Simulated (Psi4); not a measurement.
# HSE06/def2-TZVP run of SiHBr (SMILES [SiH]Br)

What is the vertical singlet–triplet gap of SiHBr at HSE06/def2-TZVP? 

The calculation is run with Psi4 1.11.

## 1. The structure to begin with

SiHBr has 3 atoms, charge 0, and is taken as a singlet. SMILES: `[SiH]Br`. Geometry: relaxed at PBE0-D4/def2-TZVP.

Bond lengths: Si1–Br2 2.245 Å, Si1–H3 1.527 Å. Angles: Br2–Si1–H3 94.0°.

## 2. Energy and forces at HSE06/def2-TZVP

Contents of brhsi.in:

```
memory 1.6 GB

molecule system {
  0 1
  Si
  Br 1 2.244791
  H 1 1.527153 2 93.97501
  symmetry c1
  no_reorient
  no_com
}

set {
  basis                def2-TZVP
  puream               true
  e_convergence        1e-09
  d_convergence        1e-08
  scf_type             pk
  dft_radial_points    99
  dft_spherical_points 590
}

energy_value, wavefunction = gradient('hse06', return_wfn=True)
oeprop(wavefunction, 'QUADRUPOLE', 'MAYER_INDICES', 'LOWDIN_CHARGES', title='HSE06')
```

Run with:

```console
$ psi4 -n 1 brhsi.in brhsi.out
```

brhsi.out:

```text
[...]
  Running in c1 symmetry.
[...]
  Nuclear repulsion =  126.973573387480513
[...]
  Multiplicity = 1
[...]
  Nalpha       = 25
  Nbeta        = 25
[...]
    Number of basis functions: 91
[...]
   @RKS iter   1: -2863.47430227842869   -1.39559e+00   1.68051e-02 ADIIS/DIIS
[...]
   @RKS iter  11: -2863.81921291040908   -1.36424e-12   7.08680e-09 DIIS
[...]
    Orbital Energies [Eh]
    ---------------------
    Doubly Occupied:
       1A   -483.254438     2A    -66.294422     3A    -62.647131
       4A    -56.411012     5A    -56.410184     6A    -56.409010
       7A     -8.770716     8A     -6.574369     9A     -6.571522
      10A     -6.567916    11A     -5.361008    12A     -3.698039
      13A     -3.693474    14A     -3.688587    15A     -2.658898
      16A     -2.658314    17A     -2.655425    18A     -2.653030
      19A     -2.652548    20A     -0.785847    21A     -0.503083
      22A     -0.360636    23A     -0.320773    24A     -0.314403
      25A     -0.241709
[...]
  @RKS Final Energy: -2863.81921291040908
   => Energetics <=
    Nuclear Repulsion Energy =            126.9735733874805135
    One-Electron Energy =               -4237.1124096233388627
    Two-Electron Energy =                1331.6719982525360138
    DFT Exchange-Correlation Energy =     -85.3523749270865295
    Empirical Dispersion Energy =           0.0000000000000000
    VV10 Nonlocal Energy =                  0.0000000000000000
    Total Energy =                      -2863.8192129104090782
[...]
  -Total Gradient:
     Atom            X                  Y                   Z
    ------   -----------------  -----------------  -----------------
       1        0.000034338948    -0.000858811014     0.000000000000
       2       -0.000044702740     0.000911990708    -0.000000000001
       3        0.000002775217    -0.000066535045     0.000000000000
[...]
 Multipole Moments:
 ------------------------------------------------------------------------------------
     Multipole            Electronic (a.u.)      Nuclear  (a.u.)        Total (a.u.)
 ------------------------------------------------------------------------------------
 L = 1.  Multiply by 2.5417464519 to convert [e a0] to [Debye]
 Dipole X            :          1.4371385           -1.5344713           -0.0973329
 Dipole Y            :         -6.3731791            6.7627357            0.3895566
 Dipole Z            :         -0.0000000            0.0000000           -0.0000000
 Magnitude           :                                                    0.4015321
 L = 2.  Multiply by 1.3450342976 to convert [e a0^2] to [Debye ang]
 Quadrupole XX       :        -33.6561147            8.1697263          -25.4863884
 Quadrupole XY       :          8.5317747           -9.3208349           -0.7890602
[...]
```

Wall time 38 s (1 thread of Intel Xeon Platinum 8259CL at 2.50GHz (Skylake/Cascade Lake), shared host); peak memory 0.8 GiB.

## 3. The triplet: the energy at UHSE06/def2-TZVP

Contents of input.dat:

```
memory 1600 mb

molecule molecule1 {
  0 3
  Si
  Br 1 R2
  H 1 R3 2 A3

  R2 = 2.244791
  R3 = 1.527153
  A3 = 93.97501
  symmetry c1
}

set globals {
  basis                def2-TZVP
  reference            uks
  puream               true
  e_convergence        1e-09
  d_convergence        1e-08
  scf_type             pk
  dft_radial_points    99
  dft_spherical_points 590
  maxiter              200
}

E = energy('hse06')
```

Run with:

```console
$ psi4 -n 1 input.dat output.dat
```

output.dat:

```text
[...]
  Running in c1 symmetry.
[...]
  Nuclear repulsion =  126.973573387480513
[...]
  Multiplicity = 3
[...]
  Nalpha       = 26
  Nbeta        = 24
[...]
    Number of basis functions: 91
[...]
   @UKS iter   1: -2863.42641949484596   -1.34770e+00   1.66938e-02 ADIIS/DIIS
[...]
   @UKS iter  14: -2863.76621699860380   -3.63798e-12   4.56613e-09 DIIS
[...]
   @S^2 Observed:                2.004994976E+00
[...]
    Orbital Energies [Eh]
    ---------------------
    Alpha Occupied:
       1A   -483.258865     2A    -66.297272     3A    -62.651155
       4A    -56.415785     5A    -56.413617     6A    -56.413453
       7A     -8.774954     8A     -6.580230     9A     -6.573659
      10A     -6.572929    11A     -5.366336    12A     -3.701576
      13A     -3.701305    14A     -3.697742    15A     -2.663711
      16A     -2.662043    17A     -2.661362    18A     -2.656056
      19A     -2.656040    20A     -0.791651    21A     -0.527966
      22A     -0.376901    23A     -0.330848    24A     -0.326368
      25A     -0.283119    26A     -0.190774
    Alpha Virtual:
[...]
  @UKS Final Energy: -2863.76621699860380
   => Energetics <=
    Nuclear Repulsion Energy =            126.9735733874805135
    One-Electron Energy =               -4236.8876672898095421
    Two-Electron Energy =                1331.4988759306013435
    DFT Exchange-Correlation Energy =     -85.3509990268760390
    Empirical Dispersion Energy =           0.0000000000000000
    VV10 Nonlocal Energy =                  0.0000000000000000
    Total Energy =                      -2863.7662169986037952
[...]
 Multipole Moments:
 ------------------------------------------------------------------------------------
     Multipole            Electronic (a.u.)      Nuclear  (a.u.)        Total (a.u.)
 ------------------------------------------------------------------------------------
 L = 1.  Multiply by 2.5417464519 to convert [e a0] to [Debye]
 Dipole X            :          1.5566710           -1.5344713            0.0221996
 Dipole Y            :         -6.2889007            6.7627357            0.4738350
 Dipole Z            :          0.0000000            0.0000000            0.0000000
 Magnitude           :                                                    0.4743548
[...]
```

Run time: 32 s. Hardware: 1 thread of Intel Xeon Platinum 8259CL at 2.50GHz (Skylake/Cascade Lake), shared host; peak memory 0.8 GiB.

## 4. Results

Level: HSE06/def2-TZVP.

| quantity | value |
| --- | --- |
| singlet: total energy | -2863.81921 Eh |
| singlet: dipole moment | 1.02 D |
| singlet: HOMO energy | -6.58 eV |
| singlet: LUMO energy | -3.46 eV |
| singlet: HOMO–LUMO gap | 3.12 eV |
| singlet: largest force on an atom | 0.047 eV/Å |
| triplet: total energy | -2863.76622 Eh |
| triplet: dipole moment | 1.21 D |
| triplet: HOMO energy (highest over α and β) | -5.19 eV |
| triplet: LUMO energy (lowest over α and β) | -4.89 eV |
| triplet: ⟨S²⟩ | 2.005 |
| vertical energy of the triplet above the singlet | 1.442 eV |

What this shows: At this shape the triplet lies 1.44 eV (33 kcal/mol) above the singlet.
